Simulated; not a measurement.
**In2Ag: one candidate structure**

Where does In2Ag go from the start given, MoSi2 (C11b) type (I4/mmm, No. 139)?

Program: an electronic-structure code. Level of theory: DFT PBE, scalar-relativistic, plane waves, PAW. These are calculated values, not measurements.

## 1. Starting point

Symmetry: I4/mmm, No. 139, tetragonal system. Conventional cell: a = 3.756 Å, b = 3.756 Å, c = 9.214 Å, α = 90.00°, β = 90.00°, γ = 90.00°. Around In (site symmetry 4mm) lie 5 In at 3.04 to 3.08 Å and 5 Ag at 3.06 to 3.09 Å. Ag (site symmetry 4/mmm) has 10 In at 3.06 to 3.09 Å as nearest neighbours.

Structure file:

```cif
data_structure
_symmetry_space_group_name_H-M 'P 1'
_symmetry_Int_Tables_number 1
_cell_length_a 5.3175
_cell_length_b 5.3175
_cell_length_c 5.3175
_cell_angle_alpha 138.639
_cell_angle_beta 138.639
_cell_angle_gamma 59.926
_cell_volume 64.99
loop_
_atom_site_label
_atom_site_type_symbol
_atom_site_fract_x
_atom_site_fract_y
_atom_site_fract_z
_atom_site_occupancy
In1 In 0.66500 0.66500 0.00000 1
In2 In 0.33500 0.33500 0.00000 1
Ag1 Ag 0.00000 0.00000 0.00000 1
```

## 2. A first look at the start

Contents of input.yaml:

```yaml
crystal:
  lattice:
    - [-1.8779339071, 1.8779339071, 4.6068066158]
    - [1.8779339071, -1.8779339071, 4.6068066158]
    - [1.8779339071, 1.8779339071, -4.6068066158]
  atoms:
    - { symbol: In, position: [0.665, 0.665, 0.0] }
    - { symbol: In, position: [0.335, 0.335, 0.0] }
    - { symbol: Ag, position: [0.0, 0.0, 0.0] }
basis:
  ecutwfc: 420
kpoints:
  mp_grid: { grid: [6, 6, 6] }
hamiltonian:
  xc: pbe
scf:
  occupations: { method: gaussian, width: 0.1 }
  lower_state_search: "off"
output:
  forces: true
  stress: true
  eigenvalues: true
```

Launch:

```bash
> dft run input.yaml --threads 1 --pin off --max-ram 2560MiB --backend cpu --events-out ev --progress --plain --runs-dir out
```

Output, cut to the lines that bear on the results:

```text
Warning: RAYON_NUM_THREADS=1 ignored (pool sized by the plan → 1); use --threads N
[...]
Pseudopotentials: kind: paw
Pseudopotential: In, paw, valence charge 13, recommended cutoff 420 eV (normal), In.paw
Pseudopotential: Ag, paw, valence charge 19, recommended cutoff 420 eV (normal), Ag.paw
Functional definition: PBE
[...]
Crystal: 3 atoms, lattice volume = 64.986 Å³
Basis set: ecut = 420 eV, 1267 PW (Γ), FFT grids on a1+a3, a2+a3, a3, exchange–correlation on 54×54×72 points (8 copies of the dense FFT grid, shifted against one another)
Bands: 27, of which v1, the nominal top of the filled ones, is band 23 counted from 1 (22 counted from 0)
Symmetry: 16 space group operations
Space group: I4/mmm (ITA 139), of the structure as read, at distance tolerance 4.0e-5 Å
k-points: 30 of 216
[...]
SCF iter   1: F=—  HF=-18785.968971 eV  |F-HF|=—  |Δ(HF+E_count)|=         —  Δρ=1.30e-3  dr2=3.09e-3  ethr=1.77e-3  ⟨swp⟩=5.9  Hψ=3267  notcnv=0
[...]
SCF iter   6: F=-18785.968657 eV  HF=-18785.968657 eV  |F-HF|=7.32e-9  |Δ(HF+E_count)|=   9.97e-7  Δρ=5.02e-6  dr2=1.05e-8  ethr=2.22e-10  ⟨swp⟩=6.9  Hψ=3691  notcnv=0
[...]
SCF converged after 6 iterations
Free energy (F): -18785.968657 eV
[...]
E sigma→0 (E₀):  -18785.965365 eV
Entropy (-TS):   -0.006583 eV (-2.194 meV/atom)
Fermi energy:    13.156054 eV
[...]
--- Forces (eV/Å), atoms counted from 1 ---
  atom   1  In     0.00000000     0.00000000    -0.33963293
  atom   2  In     0.00000000    -0.00000000     0.33963293
  atom   3  Ag    -0.00000000     0.00000000    -0.00000000
[...]
--- Stress (GPa, compression-positive) ---
        5.223229       0.000000       0.000000
        0.000000       5.223229       0.000000
        0.000000       0.000000       5.175481
  P = ⅓ Tr σ = 5.2073 GPa (52.073 kbar)
--- Band table (eV; the first three rows and the last of 30) ---
  k-point 0: bands = ["-79.2493", "-42.7456", "-42.7178", "-42.7178", "-1.7052", "-1.6618", "-1.5516", "-1.5117", "-1.5117", "-1.4942", "-1.4053", "-1.4053", "-1.4015", "-1.2406", "3.3325", "7.6880", "8.0859", "8.2755", "8.2755", "8.5524", "11.4080", "12.5506", "16.3585", "16.3585", [...]
[...]
```

It took 1.9 s on 1 thread of AMD EPYC 7B13 (Zen 3), shared host; peak memory 0.38 GiB.

Read-out: pressure 5.2 GPa, largest force 0.34 eV/Å, gap on this mesh none (metal). Stress or forces are large, so a loose relaxation on a coarse mesh comes first.

## 3. A loose first relaxation

input.yaml: that of step 2 with these lines changed.

```diff
@@ -22 +22,6 @@
   eigenvalues: true
+relax:
+  adjacent_minimum: "off"
+  f_tol: 0.04
+  max_steps: 70
+  cell: { stress_tol: 0.4 }
```

Launch:

```bash
> dft run input.yaml --threads 1 --pin off --max-ram 2560MiB --backend cpu --events-out ev --progress --plain --runs-dir out
```

Output:

```text
Warning: RAYON_NUM_THREADS=1 ignored (pool sized by the plan → 1); use --threads N
basis.fft_grid_basis auto: the FFT boxes are laid along the combinations [[1, 0, 1], [0, 1, 1], [0, 0, 1]] of the cell's own vectors, 3.756, 3.756 and 5.318 Å long. The dense box has 27×27×36 points. Along the cell's own vectors, as sized, it would have 36×36×36, 1.78 times as many. Of the 16 symmetry operations that the crystal satisfies within crystal.symmetry.tolerance (time reversal apart; of a slab, those that keep its plane) the dense box along the cell's own vectors carries 16, and the one as laid loses 12 of those. basis.fft_grid_basis: typed keeps the cell's own vectors: state it where this run's energies or levels are differenced outside the engine with another run's, or held beside a run that keeps those vectors.
Engine: dft, x86_64-unknown-linux-gnu
[... 4 set-up lines as earlier in the session ...]
  parameter kappa = 0.804
  parameter beta = 0.06672455060314922
  exchange = pbe_x(kappa = kappa, mu = beta*pi^2/3)
  correlation = pbe_c(beta = beta)
Crystal: 3 atoms, lattice volume = 64.986 Å³
Basis set: ecut = 420 eV, 1267 PW (Γ), FFT grids on a1+a3, a2+a3, a3, exchange–correlation on 54×54×72 points (8 copies of the dense FFT grid, shifted against one another)
Bands: 27, of which v1, the nominal top of the filled ones, is band 23 counted from 1 (22 counted from 0)
[... 2 set-up lines as earlier in the session ...]
k-points: 30 of 216
Non-local potential: In, projectors of the file, l = 0: 2, l = 1: 2, l = 2: 2, l = 3: 2
Non-local potential: Ag, projectors of the file, l = 0: 3, l = 1: 2, l = 2: 2, l = 3: 1
PAW form: soft (Blöchl's): semilocal exchange-correlation on the pseudo side does not see the compensation charge
PAW one-centre angular grid: In, 590 points (default); XC on 64 Gauss nodes
PAW one-centre angular grid: Ag, 590 points (default); XC on 64 Gauss nodes
Initial density: superposition of atomic densities (neutral atoms: chi_scale 0, normalization atom), corrected by the library's trained network
Initial wavefunctions: pseudopotential atomic-orbital guess
Functional: x = pbe(κ = 0.804, μ = 0.2195149727645171), c = pbe(β = 0.06672455060314922)
SCF iter   1: F=—  HF=-18785.968971 eV  |F-HF|=—  |Δ(HF+E_count)|=         —  Δρ=1.30e-3  dr2=3.09e-3  ethr=1.77e-3  ⟨swp⟩=5.9  Hψ=3267  notcnv=0
preconditioner: auto → none  [insulator: Δε(μ)=0.145 eV  Ē_g=13.587 eV  σ=0.100 eV  W_gap=0.66  n_scr=14 (ndim 8)  ℏωp=28.0 eV  f_vac=0.000  D(μ)=1.24/eV (n_scr^D=10)  ε∞_Penn≈5.3]
SCF iter   2: F=—  HF=-18785.968743 eV  |F-HF|=—  |Δ(HF+E_count)|=   2.28e-4  Δρ=7.27e-4  dr2=4.80e-4  ethr=6.87e-6  ⟨swp⟩=2.0  Hψ=1599  notcnv=0
SCF iter   3: F=—  HF=-18785.968652 eV  |F-HF|=—  |Δ(HF+E_count)|=   9.13e-5  Δρ=2.93e-4  dr2=5.10e-5  ethr=1.07e-6  ⟨swp⟩=2.0  Hψ=1348  notcnv=0
SCF iter   4: F=—  HF=-18785.968655 eV  |F-HF|=—  |Δ(HF+E_count)|=   2.79e-6  Δρ=1.79e-4  dr2=1.80e-5  ethr=1.13e-7  ⟨swp⟩=2.0  Hψ=1036  notcnv=0
SCF iter   5: F=—  HF=-18785.968656 eV  |F-HF|=—  |Δ(HF+E_count)|=   9.42e-7  Δρ=4.72e-5  dr2=5.04e-7  ethr=4.00e-8  ⟨swp⟩=2.0  Hψ=1010  notcnv=0
SCF iter   6: F=-18785.968657 eV  HF=-18785.968657 eV  |F-HF|=7.34e-9  |Δ(HF+E_count)|=   9.98e-7  Δρ=5.01e-6  dr2=1.05e-8  ethr=2.22e-10  ⟨swp⟩=6.8  Hψ=3688  notcnv=0
SCF 1 converged in 6 iterations: F = -18785.968657 eV  dr2 = 1.05e-8
relax step   1: F+E_penalty+E_count = -18785.96865654 eV  Δ(F+E_penalty+E_count) = +0.000e0 eV  max|allowed force component| = 3.396e-1 eV/Å  Δτ_max = 0.0000 Å  P = +5.207 GPa  Ω = 64.986 Å³  (6 SCF iters, dr2 threshold 1.00e-7 eV, accepted)
Crystal: 3 atoms, lattice volume = 73.291 Å³
Basis set: ecut = 420 eV, 1475 PW (Γ), FFT grids on a1+a3, a2+a3, a3, exchange–correlation on 54×54×72 points (8 copies of the dense FFT grid, shifted against one another)
Initial density: handed on by an earlier stage of this run
Initial wavefunctions: those handed on with the density
iter 1 solved again at ethr=2.57e-4 eV; its pass at ethr=3.10e-3 eV (dr2=1.15e-1 eV) is discarded
SCF iter   1: F=—  HF=-18786.091250 eV  |F-HF|=—  |Δ(HF+E_count)|=         —  Δρ=9.77e-3  dr2=1.15e-1  ethr=2.57e-4  ⟨swp⟩=1.0  Hψ=4873  notcnv=0
preconditioner: auto → Kerker (q_TF=auto, 2.515 Å⁻¹)  [metal: Δε(μ)=0.087 eV  Ē_g=13.117 eV  σ=0.100 eV  W_gap=0.44  n_scr=14 (ndim 8)  ℏωp=26.4 eV  f_vac=0.000  D(μ)=1.28/eV (n_scr^D=10)]
SCF iter   2: F=—  HF=-18786.066981 eV  |F-HF|=—  |Δ(HF+E_count)|=   2.43e-2  Δρ=3.97e-3  dr2=1.88e-2  ethr=2.56e-4  ⟨swp⟩=2.0  Hψ=1054  notcnv=0
SCF iter   3: F=—  HF=-18786.063129 eV  |F-HF|=—  |Δ(HF+E_count)|=   3.85e-3  Δρ=1.90e-3  dr2=4.65e-3  ethr=4.19e-5  ⟨swp⟩=1.1  Hψ=1013  notcnv=0
SCF iter   4: F=—  HF=-18786.062246 eV  |F-HF|=—  |Δ(HF+E_count)|=   8.83e-4  Δρ=4.74e-4  dr2=2.24e-4  ethr=1.03e-5  ⟨swp⟩=1.9  Hψ=986  notcnv=0
SCF iter   5: F=—  HF=-18786.062214 eV  |F-HF|=—  |Δ(HF+E_count)|=   3.18e-5  Δρ=1.54e-4  dr2=2.93e-5  ethr=4.98e-7  ⟨swp⟩=2.1  Hψ=1089  notcnv=0
SCF iter   6: F=—  HF=-18786.062210 eV  |F-HF|=—  |Δ(HF+E_count)|=   3.48e-6  Δρ=5.17e-5  dr2=2.71e-6  ethr=6.50e-8  ⟨swp⟩=2.7  Hψ=1267  notcnv=0
SCF iter   7: F=-18786.062210 eV  HF=-18786.062210 eV  |F-HF|=1.48e-7  |Δ(HF+E_count)|=   9.92e-8  Δρ=1.91e-5  dr2=2.84e-7  ethr=6.67e-10  ⟨swp⟩=4.9  Hψ=3663  notcnv=0
SCF 2 converged in 7 iterations: F = -18786.062210 eV  dr2 = 2.84e-7
relax step   2: F+E_penalty+E_count = -18786.06221008 eV  Δ(F+E_penalty+E_count) = -9.355e-2 eV  max|allowed force component| = 1.568e-1 eV/Å  Δτ_max = 0.0711 Å  P = -1.001 GPa  Ω = 73.291 Å³  energy of the carried Pulay correction = -2.539e-3 eV  (7 SCF iters, dr2 threshold 3.00e-7 eV, accepted)
Crystal: 3 atoms, lattice volume = 71.771 Å³
Basis set: ecut = 420 eV, 1395 PW (Γ), FFT grids on a1+a3, a2+a3, a3, exchange–correlation on 54×54×72 points (8 copies of the dense FFT grid, shifted against one another)
iter 1 solved again at ethr=7.62e-6 eV; its pass at ethr=3.10e-3 eV (dr2=3.43e-3 eV) is discarded
SCF iter   1: F=—  HF=-18786.078065 eV  |F-HF|=—  |Δ(HF+E_count)|=         —  Δρ=1.72e-3  dr2=3.42e-3  ethr=7.62e-6  ⟨swp⟩=1.2  Hψ=4405  notcnv=0
preconditioner: auto → none  [insulator: Δε(μ)=0.193 eV  Ē_g=13.100 eV  σ=0.100 eV  W_gap=0.53  n_scr=14 (ndim 8)  ℏωp=26.7 eV  f_vac=0.000  D(μ)=0.90/eV (n_scr^D=2)  ε∞_Penn≈5.1]
SCF iter   2: F=—  HF=-18786.077803 eV  |F-HF|=—  |Δ(HF+E_count)|=   2.62e-4  Δρ=1.68e-3  dr2=2.36e-3  ethr=7.60e-6  ⟨swp⟩=2.0  Hψ=1454  notcnv=0
SCF iter   3: F=—  HF=-18786.077212 eV  |F-HF|=—  |Δ(HF+E_count)|=   5.91e-4  Δρ=3.44e-4  dr2=4.90e-5  ethr=5.24e-6  ⟨swp⟩=2.0  Hψ=1021  notcnv=0
SCF iter   4: F=—  HF=-18786.077210 eV  |F-HF|=—  |Δ(HF+E_count)|=   1.69e-6  Δρ=9.27e-5  dr2=6.46e-6  ethr=1.09e-7  ⟨swp⟩=2.2  Hψ=1130  notcnv=0
SCF iter   5: F=-18786.077209 eV  HF=-18786.077209 eV  |F-HF|=4.49e-8  |Δ(HF+E_count)|=   1.45e-6  Δρ=1.81e-5  dr2=1.03e-7  ethr=6.67e-10  ⟨swp⟩=4.0  Hψ=4101  notcnv=0
SCF 3 converged in 5 iterations: F = -18786.077209 eV  dr2 = 1.03e-7
relax step   3: F+E_penalty+E_count = -18786.07720902 eV  Δ(F+E_penalty+E_count) = -1.500e-2 eV  max|allowed force component| = 3.518e-3 eV/Å  Δτ_max = 0.0173 Å  P = -0.212 GPa  Ω = 71.771 Å³  energy of the carried Pulay correction = -2.111e-3 eV  (5 SCF iters, dr2 threshold 3.00e-7 eV, accepted)
[... 10 lines left out ...]
relax step   4: F+E_penalty+E_count = -18786.08197835 eV  Δ(F+E_penalty+E_count) = -4.769e-3 eV  max|allowed force component| = 1.912e-2 eV/Å  Δτ_max = 0.0050 Å  P = -0.087 GPa  Ω = 71.702 Å³  energy of the carried Pulay correction = -2.092e-3 eV  (5 SCF iters, dr2 threshold 3.00e-7 eV, accepted)
[... 11 lines left out ...]
relax step   5: F+E_penalty+E_count = -18786.07790084 eV  Δ(F+E_penalty+E_count) = +4.078e-3 eV  max|allowed force component| = 2.769e-2 eV/Å  Δτ_max = 0.0329 Å  P = -0.017 GPa  Ω = 71.761 Å³  energy of the carried Pulay correction = -2.109e-3 eV  (6 SCF iters, dr2 threshold 3.00e-7 eV, accepted)
[... 11 lines left out ...]
relax step   6: F+E_penalty+E_count = -18786.08176214 eV  Δ(F+E_penalty+E_count) = -3.861e-3 eV  max|allowed force component| = 1.105e-2 eV/Å  Δτ_max = 0.0126 Å  P = -0.054 GPa  Ω = 71.730 Å³  energy of the carried Pulay correction = -2.100e-3 eV  (7 SCF iters, accepted)
[... 11 lines left out ...]
relax step   7: F+E_penalty+E_count = -18786.07540924 eV  Δ(F+E_penalty+E_count) = +6.353e-3 eV  max|allowed force component| = 7.035e-2 eV/Å  Δτ_max = 0.0372 Å  P = -0.083 GPa  Ω = 71.452 Å³  energy of the carried Pulay correction = -2.020e-3 eV  (6 SCF iters, dr2 threshold 3.00e-7 eV, rejected (line search))
[... 12 lines left out ...]
relax step   8: F+E_penalty+E_count = -18786.08511904 eV  Δ(F+E_penalty+E_count) = -3.357e-3 eV  max|allowed force component| = 1.585e-3 eV/Å  Δτ_max = 0.0120 Å  P = +0.051 GPa  Ω = 71.506 Å³  energy of the carried Pulay correction = -2.035e-3 eV  (7 SCF iters, accepted)
Basis set: ecut = 420 eV, 1397 PW (Γ), FFT grids on a1+a3, a2+a3, a3, exchange–correlation on 54×54×80 points (8 copies of the dense FFT grid, shifted against one another)
Initial wavefunctions: pseudopotential atomic-orbital guess (no wavefunctions were taken with the density)
iter 1 solved again at ethr=1.49e-8 eV; its pass at ethr=3.10e-3 eV (dr2=6.73e-6 eV) is discarded
SCF iter   1: F=—  HF=-18786.086635 eV  |F-HF|=—  |Δ(HF+E_count)|=         —  Δρ=2.23e-4  dr2=4.54e-6  ethr=1.49e-8  ⟨swp⟩=3.8  Hψ=5582  notcnv=0
preconditioner: auto → none  [insulator: Δε(μ)=0.237 eV  Ē_g=13.125 eV  σ=0.100 eV  W_gap=0.81  n_scr=14 (ndim 8)  ℏωp=26.7 eV  f_vac=0.000  D(μ)=0.26/eV (n_scr^D=0)  ε∞_Penn≈5.1]
SCF iter   2: F=—  HF=-18786.086692 eV  |F-HF|=—  |Δ(HF+E_count)|=   5.79e-5  Δρ=1.03e-4  dr2=9.93e-7  ethr=1.01e-8  ⟨swp⟩=2.0  Hψ=1305  notcnv=0
SCF iter   3: F=—  HF=-18786.086710 eV  |F-HF|=—  |Δ(HF+E_count)|=   1.74e-5  Δρ=4.02e-5  dr2=6.48e-7  ethr=2.21e-9  ⟨swp⟩=2.0  Hψ=1063  notcnv=0
SCF iter   4: F=—  HF=-18786.086711 eV  |F-HF|=—  |Δ(HF+E_count)|=   1.23e-6  Δρ=1.40e-5  dr2=8.31e-8  ethr=1.44e-9  ⟨swp⟩=2.0  Hψ=1454  notcnv=0
SCF iter   5: F=—  HF=-18786.086711 eV  |F-HF|=—  |Δ(HF+E_count)|=   2.06e-7  Δρ=3.62e-6  dr2=2.05e-9  ethr=1.85e-10  ⟨swp⟩=2.0  Hψ=1013  notcnv=0
SCF iter   6: F=-18786.086711 eV  HF=-18786.086711 eV  |F-HF|=4.73e-10  |Δ(HF+E_count)|=   2.01e-8  Δρ=9.23e-7  dr2=4.74e-10  ethr=4.27e-12  ⟨swp⟩=4.1  Hψ=2584  notcnv=0
SCF 9 converged in 6 iterations: F = -18786.086711 eV  dr2 = 4.74e-10
relax step   9: F+E_penalty+E_count = -18786.08671126 eV  Δ(F+E_penalty+E_count) = -1.592e-3 eV  max|allowed force component| = 1.547e-3 eV/Å  Δτ_max = 0.0000 Å  P = +0.034 GPa  Ω = 71.506 Å³  stress off target by 2.72e-1 GPa  SCF on the basis re-selected at this cell (its energy is not comparable with the rows above)  (6 SCF iters)
basis re-selected at this cell: Δ(F+E_penalty+E_count) = -1.592e-3 eV, ΔP = -0.017 GPa vs the last step (what re-selecting the basis moved, of the pressure what is left beyond the Pulay correction that the steps carried, after the strain that the cell walked since its last selection, with what the two solves' SCF thresholds leave and, on support functions, any second-order correction that the steps lacked; it is no measure of the basis error at this ecutwfc). The dense FFT grid was sized anew with the basis: this SCF ran on 27×27×40 points, the steps before it on 27×27×36, so part of this shift can come from that change (see relax.cell in the input reference). This SCF's stress stands 2.72e-1 GPa from its target on what of the cell is left free (relax.cell.stress_tol is 4.00e-1 GPa) and its largest allowed force component is 1.55e-3 eV/Å (relax.f_tol is 4.00e-2 eV/Å): within both
SCF converged after 6 iterations
Free energy (F): -18786.086711 eV
Harris-Foulkes:  -18786.086711 eV  (|F-HF|=4.73e-10)
Internal energy: -18786.085432 eV  (E = F + TS)
E sigma→0 (E₀):  -18786.086072 eV
Entropy (-TS):   -0.001279 eV (-0.426 meV/atom)
Fermi energy:    11.512468 eV
--- Per-component energies (eV) ---
  E_band       = -359.606319
  E_kinetic    = 1009.515428
  E_local      = -4945.562175  (includes V_loc(G=0)·N_el)
  E_nonlocal   = 812.575292
  E_hartree    = 2104.375128
  E_xc         = -616.130314
  E_vxc        = -433.890469  (∫ρ·V_xc dr)
  E_paw        = -12207.201911  (= ΣΔE_a)
  E_vpaw       = -1010.994981  (= ΣTr[D̂ρ^β])
  E_aug_tail   = 0.000365  (compensation charges beyond the density's cutoff)
  E_ewald      = -4943.657246
  E_smearing   = -0.001279  (= −TS)
  E_closure    = -0.000000  (closes the sum)
  Σ components = -18786.086711   (vs F -18786.086711, Δ=0.00e0)
--- Forces (eV/Å), atoms counted from 1 ---
  atom   1  In     0.00000000     0.00000000    -0.00154655
  atom   2  In     0.00000000     0.00000000     0.00154655
  atom   3  Ag     0.00000000     0.00000000     0.00000000
  max |Σ_I F_I| component: 6.94e-18 eV/Å
--- Stress (GPa, compression-positive) ---
       -0.084857       0.000000       0.000000
        0.000000      -0.084857      -0.000000
        0.000000       0.000000       0.272275
  P = ⅓ Tr σ = 0.0342 GPa (0.342 kbar)
--- Band table (eV; the first three rows and the last of 30) ---
  k-point 0: bands = ["-80.5933", "-44.0728", "-44.0728", "-44.0706", "-3.0787", "-3.0237", "-3.0123", "-2.9515", "-2.9515", "-2.9220", "-2.9090", "-2.8787", "-2.8787", "-2.7837", "2.4834", "6.4813", "6.7636", "6.9951", "6.9951", "7.1759", "9.3487", "10.5366", "14.9392", "14.9392", "15.2824", "15.4617", "15.4617"]
  k-point 1: bands = ["-80.5933", "-44.0733", "-44.0733", "-44.0705", "-3.0823", "-3.0400", "-3.0098", "-2.9677", "-2.9474", "-2.9269", "-2.8930", "-2.8847", "-2.8471", "-2.7648", "3.0925", "6.6575", "6.8114", "6.8784", "6.8985", "7.0490", "10.1251", "10.9451", "12.0845", "13.0036", "13.2297", "13.9251", "18.7309"]
  k-point 2: bands = ["-80.5933", "-44.0743", "-44.0742", "-44.0704", "-3.1528", "-3.0277", "-3.0134", "-2.9862", "-2.9454", "-2.9160", "-2.8822", "-2.8306", "-2.8272", "-2.7247", "4.7145", "6.6566", "6.6595", "6.7481", "7.1504", "7.1959", "9.5763", "11.2595", "11.6838", "11.9962", "12.6501", "12.7524", "13.7297"]
  k-point 29: bands = ["-80.5933", "-44.0728", "-44.0728", "-44.0706", "-3.1891", "-3.1039", "-3.0593", "-3.0593", "-3.0036", "-2.8842", "-2.8042", "-2.7638", "-2.7638", "-2.7318", "3.9126", "4.4465", "6.7618", "7.0832", "7.0832", "7.1466", "7.1746", "12.9090", "12.9090", "14.3447", "16.7119", "17.5333", "19.1449"]
--- Relaxed structure (8 steps of the walk, 7 accepted, 1 SCFs on fresh bases) ---
  F+E_penalty+E_count = -18786.08671126 eV   max|allowed force component| = 1.547e-3 eV/Å   (the final SCF, on the basis selected at the relaxed cell)
  cell:  # Å, volume = 71.5057 Å³
    - [-1.912175728752451, 1.912175728752451, 4.889055677328484]
    - [1.912175728752451, -1.912175728752451, 4.889055677328484]
    - [1.912175728752451, 1.912175728752451, -4.889055677328484]
  atoms:
    - { symbol: In, position: [0.657708028039148, 0.657708028039148, -1.4979163526133413e-34] }
    - { symbol: In, position: [0.34229197196085204, 0.34229197196085204, -1.4208849126440824e-34] }
    - { symbol: Ag, position: [-1.8827830432768896e-19, -1.8827830432768872e-19, 2.8015891449795206e-34] }
```

Wall time 18 s (1 thread of AMD EPYC 7B13 (Zen 3), shared host); peak memory 0.44 GiB.

Step by step:

```csv
step,E - E(step 1) (eV/cell),largest force component (eV/Å),pressure (GPa),volume (Å³)
1,0.0000,0.3396,5.21,64.99
2,-0.0936,0.1568,-1.00,73.29
3,-0.1086,0.0035,-0.21,71.77
4,-0.1133,0.0191,-0.09,71.70
5,-0.1092,0.0277,-0.02,71.76
6,-0.1131,0.0111,-0.05,71.73
7,-0.1068,0.0704,-0.08,71.45
8,-0.1165,0.0016,0.05,71.51
9,-0.1181,0.0015,0.03,71.51
```

Step 1 is the start. Step 9 repeats the geometry before it on a plane-wave basis chosen anew for that cell, so its energy need not be comparable with the rows above. Step 7 was tried and not accepted. 

Lengths and angles in the start's conventional setting:

|  | before | after | change |
| --- | --- | --- | --- |
| a (Å) | 3.756 | 3.824 | +1.8 % |
| b (Å) | 3.756 | 3.824 | +1.8 % |
| c (Å) | 9.214 | 9.778 | +6.1 % |
| volume (Å³/atom) | 21.66 | 23.84 | +10.0 % |
| shortest distance (Å) | 3.040 | 3.084 | +1.4 % |
| space group (0.01 Å) | I4/mmm | I4/mmm | same |

Forces and stress were held to the start's 16 operations: a distortion of lower symmetry was not tested.

(Part 1 of 2 ends here.)
